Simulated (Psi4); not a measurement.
# U-revPBE/def2-TZVPP (core potential) run of InHCl (SMILES [Cl][InH]), part 2 of 2

Psi4 1.11. Earlier steps stand in the parts before.

### Step 3. The quartet: the energy at U-revPBE/def2-TZVPP (core potential)

File calc.py:

```python
import psi4

psi4.set_memory('1600 MB')
psi4.set_num_threads(1)
psi4.core.set_output_file('output.dat', False)

m = psi4.geometry("""
0 4
Cl    -1.649800     0.396800    -0.867400
In     0.409500     0.542400     0.286100
H      1.229400    -1.003900     0.568100
units angstrom
symmetry c1
""")

options = {'reference': 'uks', 'puream': True, 'e_convergence': 1e-09, 'd_convergence': 1e-08, 'scf_type': 'pk', 'dft_radial_points': 99, 'dft_spherical_points': 590, 'maxiter': 200}
psi4.set_options(options)

e_tot, wfn = psi4.energy("revpbe/def2-TZVPP", molecule=m, return_wfn=True)
psi4.oeprop(wfn, "MULLIKEN_CHARGES", "LOWDIN_CHARGES", "WIBERG_LOWDIN_INDICES", title="REVPBE")
print(f'total energy {e_tot:.8f} hartree = {e_tot * 27.211386:.5f} eV')
```

Started as:

```sh
python calc.py
```

output.dat:

```text
=> Loading Basis Set <=

    Name: DEF2-TZVPP
    Role: ORBITAL
    Keyword: BASIS

    !!!  WARNING: ECP capability is in beta. Please check occupations closely.  !!!

         ---------------------------------------------------------
                                   SCF
                              UKS Reference
                        1 Threads,   1525 MiB Core
         ---------------------------------------------------------

  ==> Geometry <==

    Molecular point group: c1
    Full point group: Cs

    Geometry (in Angstrom), charge = 0, multiplicity = 4:

       Center              X                  Y                   Z               Mass
    ------------   -----------------  -----------------  -----------------  -----------------
         CL          -1.818979914588    -0.102000071190     0.000000000000    34.968852682000
         IN           0.541333713749     0.044279373327    -0.000000000000   114.903878776000
         H            1.395378362167    -1.509236458105    -0.000000000000     1.007825032230

  Running in c1 symmetry.

  Rotational constants: A =      6.62634  B =      0.11114  C =      0.10931 [cm^-1]
  Rotational constants: A = 198652.57954  B =   3331.97062  C =   3277.00588 [MHz]
  Nuclear repulsion =   88.717601164286492

  Charge       = 0
  Multiplicity = 4
  Electrons    = 39
  Nalpha       = 21
  Nbeta        = 18

  ==> Algorithm <==

  SCF Algorithm Type is PK.
  DIIS enabled.
  MOM disabled.
  Fractional occupation disabled.
  Guess Type is SAD.
  Energy threshold   = 1.00e-09
  Density threshold  = 1.00e-08
  Integral threshold = 1.00e-12

  ==> Primary Basis <==

  Basis Set: DEF2-TZVPP
    Blend: DEF2-TZVPP
    Number of shells: 36
    Number of basis functions: 106
    Number of Cartesian functions: 122
    Spherical Harmonics?: true
    Max angular momentum: 3

  Core potential: DEF2-TZVPP
    Number of shells: 4
    Number of ECP primitives: 18
    Number of ECP core electrons: 28
    Max angular momentum: 3

  ==> DFT Potential <==

   => LibXC <=

    Version 7.1.2

   => Composite Functional: REVPBE <=

    revPBE GGA Exchange-Correlation Functional

    Deriv               =              1
    GGA                 =           TRUE
    Meta                =          FALSE

    Exchange Hybrid     =          FALSE
    MP2 Hybrid          =          FALSE

   => Exchange Functionals <=

    1.0000   XC_GGA_X_PBE_R

   => Correlation Functionals <=

    1.0000     XC_GGA_C_PBE

   => LibXC Density Thresholds  <==

    XC_GGA_C_PBE:  1.00E-12
    XC_GGA_X_PBE_R:  1.00E-15

   => Molecular Quadrature <=

    Radial Scheme          =       TREUTLER
    Pruning Scheme         =           NONE
    Nuclear Scheme         =       TREUTLER

    Blocking Scheme        =         OCTREE
    BS radius alpha        =              1
    Pruning alpha          =              1
    Radial Points          =             99
    Spherical Points       =            590
    Total Points           =         167965
    Total Blocks           =           1355
    Max Points             =            256
    Max Functions          =            106
    Weights Tolerance      =       1.00E-15

  ==> Integral Setup <==

  Using in-core PK algorithm.
   Calculation information:
      Number of atoms:                   3
      Number of AO shells:              36
      Number of primitives:             64
      Number of atomic orbitals:       122
      Number of basis functions:       106

      Integral cutoff                 1.00e-12
      Number of threads:                 1

  Performing in-core PK
  Using 32165912 doubles for integral storage.
  We computed 195274 shell quartets total.
  Whereas there are 222111 unique shell quartets.

  ==> DiskJK: Disk-Based J/K Matrices <==

    J tasked:                  Yes
    K tasked:                   No
    wK tasked:                  No
    Memory [MiB]:              963
    Schwarz Cutoff:          1E-12

  Cached 33.4% of DFT collocation blocks in 0.123 [GiB].

  Minimum eigenvalue in the overlap matrix is 2.8064810236E-03.
  Reciprocal condition number of the overlap matrix is 6.7641951633E-04.
    Using symmetric orthogonalization.

  ==> Pre-Iterations <==

  SCF Guess: Superposition of Atomic Densities via on-the-fly atomic UHF (no occupation information).

   -------------------------
    Irrep   Nso     Nmo
   -------------------------
     A        106     106
   -------------------------
    Total     106     106
   -------------------------

  ==> Iterations <==

                        Total Energy        Delta E     RMS |[F,P]|

   @UKS iter SAD:  -650.04060726495254   -6.50041e+02   0.00000e+00
   @UKS iter   1:  -650.45564040141016   -4.15033e-01   6.90829e-03 DIIS/ADIIS
   @UKS iter   2:  -649.83226111025795    6.23379e-01   1.28631e-02 DIIS/ADIIS
   @UKS iter   3:  -650.74716575120635   -9.14905e-01   1.55069e-03 DIIS/ADIIS
   @UKS iter   4:  -650.73634867562612    1.08171e-02   1.61305e-03 DIIS/ADIIS
   @UKS iter   5:  -650.73618376460615    1.64911e-04   1.39733e-03 DIIS/ADIIS
   @UKS iter   6:  -650.75634981604117   -2.01661e-02   4.57912e-04 DIIS/ADIIS
   @UKS iter   7:  -650.75752735715935   -1.17754e-03   2.78067e-04 DIIS/ADIIS
   @UKS iter   8:  -650.75824766392691   -7.20307e-04   6.47953e-05 DIIS
   @UKS iter   9:  -650.75827820328277   -3.05394e-05   2.65959e-05 DIIS
   @UKS iter  10:  -650.75828397152384   -5.76824e-06   9.45938e-06 DIIS
   @UKS iter  11:  -650.75828490232925   -9.30805e-07   2.09259e-06 DIIS
   @UKS iter  12:  -650.75828497187536   -6.95461e-08   1.28897e-06 DIIS
   @UKS iter  13:  -650.75828498945236   -1.75770e-08   6.67962e-07 DIIS
   @UKS iter  14:  -650.75828499300587   -3.55351e-09   4.26778e-07 DIIS
   @UKS iter  15:  -650.75828499403497   -1.02909e-09   2.48909e-07 DIIS
   @UKS iter  16:  -650.75828499461545   -5.80485e-10   2.62781e-08 DIIS
   @UKS iter  17:  -650.75828499461466    7.95808e-13   2.35952e-08 DIIS
   @UKS iter  18:  -650.75828499461977   -5.11591e-12   5.20307e-09 DIIS
  Energy and wave function converged.

  ==> Post-Iterations <==

   Electrons on quadrature grid:
      Nalpha   =   21.0000000732 ; deviation = 7.321e-08
      Nbeta    =   17.9999999976 ; deviation = -2.400e-09
      Ntotal   =   39.0000000708 ; deviation = 7.081e-08

   @Spin Contamination Metric:   6.199650387E-03
   @S^2 Expected:                3.750000000E+00
   @S^2 Observed:                3.756199650E+00
   @S   Expected:                1.500000000E+00
   @S   Observed:                1.500000000E+00

    Orbital Energies [Eh]
    ---------------------

    Alpha Occupied:

       1A   -100.719063     2A     -9.218663     3A     -7.039545
       4A     -7.027319     5A     -7.024913     6A     -4.500977
       7A     -2.943839     8A     -2.943195     9A     -2.935572
      10A     -0.788997    11A     -0.716543    12A     -0.706538
      13A     -0.703545    14A     -0.701869    15A     -0.698310
      16A     -0.430555    17A     -0.359929    18A     -0.334326
      19A     -0.320457    20A     -0.215055    21A     -0.114228

    Alpha Virtual:

      22A     -0.053457    23A     -0.000235    24A      0.034796
      25A      0.047716    26A      0.059374    27A      0.086287
      28A      0.105644    29A      0.121100    30A      0.135935
      31A      0.158432    32A      0.202732    33A      0.267485
      34A      0.289806    35A      0.306806    36A      0.315464
      37A      0.335733    38A      0.364598    39A      0.371688
      40A      0.397946    41A      0.417150    42A      0.452060
      43A      0.464499    44A      0.520581    45A      0.560139
      46A      0.593461    47A      0.642419    48A      0.712998
      49A      0.746045    50A      0.798238    51A      0.820932
      52A      0.837961    53A      0.859135    54A      0.874665
      55A      0.884484    56A      0.898235    57A      0.956029
      58A      0.958720    59A      1.127358    60A      1.356993
      61A      1.618162    62A      1.623968    63A      1.710434
      64A      1.719662    65A      1.727557    66A      1.926849
      67A      1.929371    68A      1.958197    69A      1.959609
      70A      2.012958    71A      2.027380    72A      2.036402
      73A      2.080936    74A      2.092919    75A      2.118473
      76A      2.126989    77A      2.139388    78A      2.144919
      79A      2.167379    80A      2.242076    81A      2.297495
      82A      2.344814    83A      2.467280    84A      2.951867
      85A      3.064363    86A      3.085152    87A      3.194825
      88A      3.252524    89A      3.528884    90A      3.619210
      91A      3.649313    92A      4.262578    93A      7.844285
      94A      7.847319    95A      7.917327    96A      7.920072
      97A      7.974314    98A     10.486835    99A     10.489081
     100A     10.634571   101A     24.653389   102A     37.604038
     103A     38.663220   104A     38.828216   105A     39.016550
     106A    125.015721

    Beta Occupied:

       1A   -100.715099     2A     -9.215306     3A     -7.030571
       4A     -7.023939     5A     -7.022079     6A     -4.498146
       7A     -2.941498     8A     -2.939966     9A     -2.931813
      10A     -0.767109    11A     -0.706456    12A     -0.698066
      13A     -0.694612    14A     -0.692345    15A     -0.687000
      16A     -0.384391    17A     -0.315015    18A     -0.308895

    Beta Virtual:

      19A     -0.295377    20A     -0.145948    21A     -0.055378
      22A     -0.023176    23A      0.041238    24A      0.065128
      25A      0.082716    26A      0.088712    27A      0.114886
      28A      0.152105    29A      0.159306    30A      0.174977
      31A      0.189152    32A      0.231267    33A      0.298832
      34A      0.319937    35A      0.322769    36A      0.350620
      37A      0.354677    38A      0.390252    39A      0.407271
      40A      0.424246    41A      0.441502    42A      0.487258
      43A      0.506532    44A      0.587685    45A      0.593281
      46A      0.653204    47A      0.695800    48A      0.765382
      49A      0.796565    50A      0.844475    51A      0.871830
      52A      0.897029    53A      0.902226    54A      0.911396
      55A      0.933054    56A      0.941438    57A      1.014105
      58A      1.021043    59A      1.153629    60A      1.416026
      61A      1.632492    62A      1.639077    63A      1.737722
      64A      1.737766    65A      1.753655    66A      1.953353
      67A      1.955391    68A      1.974109    69A      1.974287
      70A      2.041937    71A      2.050597    72A      2.054640
      73A      2.105273    74A      2.114711    75A      2.136520
      76A      2.138747    77A      2.164097    78A      2.167142
      79A      2.198949    80A      2.269577    81A      2.331705
      82A      2.388653    83A      2.538604    84A      2.988485
      85A      3.180462    86A      3.196797    87A      3.303664
      88A      3.354065    89A      3.633697    90A      3.751642
      91A      3.776291    92A      4.372771    93A      7.849523
      94A      7.853003    95A      7.926064    96A      7.927196
      97A      7.983228    98A     10.494052    99A     10.498444
     100A     10.648584   101A     24.660535   102A     37.608979
     103A     38.669299   104A     38.831509   105A     39.020435
     106A    125.017485

    Final Occupation by Irrep:
              A
    DOCC [    18 ]
    SOCC [     3 ]
    NA   [    21 ]
    NB   [    18 ]

  @UKS Final Energy:  -650.75828499461977

   => Energetics <=

    Nuclear Repulsion Energy =             88.7176011642864921
    One-Electron Energy =               -1146.9422712637217501
    Two-Electron Energy =                 452.7137865644157273
    DFT Exchange-Correlation Energy =     -45.2474014596001197
    Empirical Dispersion Energy =           0.0000000000000000
    VV10 Nonlocal Energy =                  0.0000000000000000
    Total Energy =                       -650.7582849946197712

  UHF NO Occupations:
  HONO-2 :   19  A 1.0000000
  HONO-1 :   20  A 1.0000000
  HONO-0 :   21  A 1.0000000
  LUNO+0 :   22  A 0.0020642
  LUNO+1 :   23  A 0.0002382
  LUNO+2 :   24  A 0.0002072
  LUNO+3 :   25  A 0.0001540

Computation Completed

Properties will be evaluated at   0.000000,   0.000000,   0.000000 [a0]

Properties computed using the SCF density matrix

 Multipole Moments:

 ------------------------------------------------------------------------------------
     Multipole            Electronic (a.u.)      Nuclear  (a.u.)        Total (a.u.)
 ------------------------------------------------------------------------------------

 L = 1.  Multiply by 2.5417464519 to convert [e a0] to [Debye]
 Dipole X            :         34.4313083          -34.3160511            0.1152572
 Dipole Y            :          4.2004658           -4.3716373           -0.1711715
 Dipole Z            :         -0.0000001            0.0000000           -0.0000001
 Magnitude           :                                                    0.2063586

 ------------------------------------------------------------------------------------

	total time  =         18 seconds =       0.30 minutes

Properties will be evaluated at   0.000000,   0.000000,   0.000000 [a0]

Properties computed using the REVPBE density matrix

  Mulliken Charges: (a.u.)
   Center  Symbol    Alpha    Beta     Spin     Total
       1    CL     8.85171  8.26237  0.58935 -0.11408
       2    IN    11.37158  9.54857  1.82302  0.07985
       3     H     0.77670  0.18906  0.58764  0.03423

   Total alpha = 21.00000, Total beta = 18.00000, Total charge = -0.00000

  Lowdin Charges: (a.u.)
   Center  Symbol    Alpha    Beta     Spin     Total
       1    CL     8.66249  8.06722  0.59527  0.27030
       2    IN    11.61417  9.68472  1.92945 -0.29889
       3     H     0.72335  0.24806  0.47528  0.02859

  Total alpha = 21.00000, Total beta = 18.00000, Total charge = -0.00000

  Wiberg Bond Indices using Orthogonal Lowdin Orbitals:

  Total Bond Index:
  Irrep: 1 Size: 3 x 3

                 1                   2                   3

    1     0.00000000000000     1.68406948259417     0.19872261957260
    2     1.68406948259417     0.00000000000000     0.81310632710606
    3     0.19872261957260     0.81310632710606     0.00000000000000

  Alpha Contribution:
  Irrep: 1 Size: 3 x 3

                 1                   2                   3

    1     0.00000000000000     0.76991509787204     0.01171991175069
    2     0.76991509787204     0.00000000000000     0.61092852863739
    3     0.01171991175069     0.61092852863739     0.00000000000000

  Beta Contribution:
  Irrep: 1 Size: 3 x 3

                 1                   2                   3

    1     0.00000000000000     0.91415438472213     0.18700270782191
    2     0.91415438472213     0.00000000000000     0.20217779846868
    3     0.18700270782191     0.20217779846868     0.00000000000000

  Atomic Valences:

 #  #
 Irrep: 1
      1:    1.882792102166776
      2:    2.497175809700237
      3:    1.011828946678668
```

The script printed:

```text
total energy -650.75828499 hartree = -17708.03489 eV
```

Wall time 20 s (1 thread of Intel Xeon Platinum 8488C (Sapphire Rapids), shared host); peak memory 0.6 GiB.

### Step 4. Results

The summary covers parts 1 to 2.

At U-revPBE/def2-TZVPP (core potential):

| quantity | value |
| --- | --- |
| doublet: total energy | -650.93516 Eh |
| doublet: dipole moment | 2.61 D |
| doublet: HOMO energy (highest over α and β) | -5.27 eV |
| doublet: LUMO energy (lowest over α and β) | -4.16 eV |
| doublet: ⟨S²⟩ | 0.754 |
| doublet: largest force on an atom | 0.432 eV/Å |
| quartet: total energy | -650.75828 Eh |
| quartet: dipole moment | 0.52 D |
| quartet: HOMO energy (highest over α and β) | -3.11 eV |
| quartet: ⟨S²⟩ | 3.756 |
| vertical energy of the quartet above the doublet | 4.813 eV |

At this shape the quartet lies 4.81 eV (111 kcal/mol) above the doublet. The largest force (doublet) is 0.43 eV/Å: the shape isn't a stationary point for this species at this level. Mulliken charges (quartet) run from -0.11 on Cl1 to +0.08 on In2.
